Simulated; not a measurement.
# Hg3F2: a trial structure relaxed

Where does Hg3F2 go from the start given, anti-corundum type (R-3c, No. 167)?

Computed with an electronic-structure code (DFT PBE, scalar-relativistic, plane waves, PAW, unless a step's input says otherwise).

## (1) The starting structure

The structure is trigonal, space group R-3c (No. 167). The conventional cell has a = 6.292 Å, b = 6.292 Å, c = 17.180 Å, α = 90.00°, β = 90.00°, γ = 120.00°. Hg (site symmetry 2) has 4 F at 2.45 to 2.61 Å as nearest neighbours. F (site symmetry 3) has 6 Hg at 2.45 to 2.61 Å as nearest neighbours.

Coordinates:

```
Hg F
1.0
     3.14618    1.81645    5.72651
    -3.14618    1.81645    5.72651
     0.00000   -3.63289    5.72651
Hg F
6 4
Direct
  0.05625 0.44375 0.75000
  0.75000 0.05625 0.44375
  0.44375 0.75000 0.05625
  0.94375 0.55625 0.25000
  0.25000 0.94375 0.55625
  0.55625 0.25000 0.94375
  0.85218 0.85218 0.85218
  0.64782 0.64782 0.64782
  0.14782 0.14782 0.14782
  0.35218 0.35218 0.35218
```

(A quick probe on a coarse mesh, which set the mesh and smearing, is not shown.)

## (3) A loose first relaxation

Input file input.yaml:

```yaml
crystal:
  lattice:
    - [3.1461765136, 1.816445857, 5.7265137179]
    - [-3.1461765136, 1.816445857, 5.7265137179]
    - [0.0, -3.6328917141, 5.7265137179]
  atoms:
    - { symbol: Hg, position: [0.05625, 0.44375, 0.75] }
    - { symbol: Hg, position: [0.75, 0.05625, 0.44375] }
    - { symbol: Hg, position: [0.44375, 0.75, 0.05625] }
    - { symbol: Hg, position: [0.94375, 0.55625, 0.25] }
    - { symbol: Hg, position: [0.25, 0.94375, 0.55625] }
    - { symbol: Hg, position: [0.55625, 0.25, 0.94375] }
    - { symbol: F, position: [0.85218, 0.85218, 0.85218] }
    - { symbol: F, position: [0.64782, 0.64782, 0.64782] }
    - { symbol: F, position: [0.14782, 0.14782, 0.14782] }
    - { symbol: F, position: [0.35218, 0.35218, 0.35218] }
basis:
  ecutwfc: 420
kpoints:
  mp_grid: { grid: [3, 3, 3] }
hamiltonian:
  xc: pbe
scf:
  occupations: { method: gaussian, width: 0.1 }
  lower_state_search: "off"
output:
  forces: true
  stress: true
  eigenvalues: true
relax:
  adjacent_minimum: "off"
  f_tol: 0.04
  max_steps: 70
  cell: { stress_tol: 0.4 }
```

Started as:

```console
dft run input.yaml --threads 1 --pin off --max-ram 2560MiB --backend cpu --events-out ev --progress --plain --runs-dir out
```

Further runs follow: full relaxation.

Before running it: what results should come out?

**Answer**, as computed:

Formation energies count from the elements, computed with the same settings in runs not shown here.

```
                          quantity                                                                        value
               cell (conventional)  a = 6.418 Å, b = 6.418 Å, c = 18.943 Å, α = 90.00°, β = 90.00°, γ = 120.00°
                       space group                                                               R-3c (No. 167)
                            volume                                                                22.53 Å³/atom
                   gap on the mesh                                                                 none (metal)
formation energy from the elements                                                               -0.713 eV/atom
```

The space group stayed R-3c, and from the first guess the volume went from 19.64 to 22.53 Å³/atom. With -0.71 eV/atom it lies under the elements, which doesn't yet make it stable against other compounds of them. The runs treat Hg without spin-orbit coupling.

Wall time of the runs with 10 atoms in the input: PBE single point, 33 s; PBE cell relaxation (2 runs), 3.4 to 3.9 min each. They ran on one thread of Arm Neoverse V1. The times give a sense of scale, and aren't a controlled comparison. The hosts were shared, and the program was a development build.
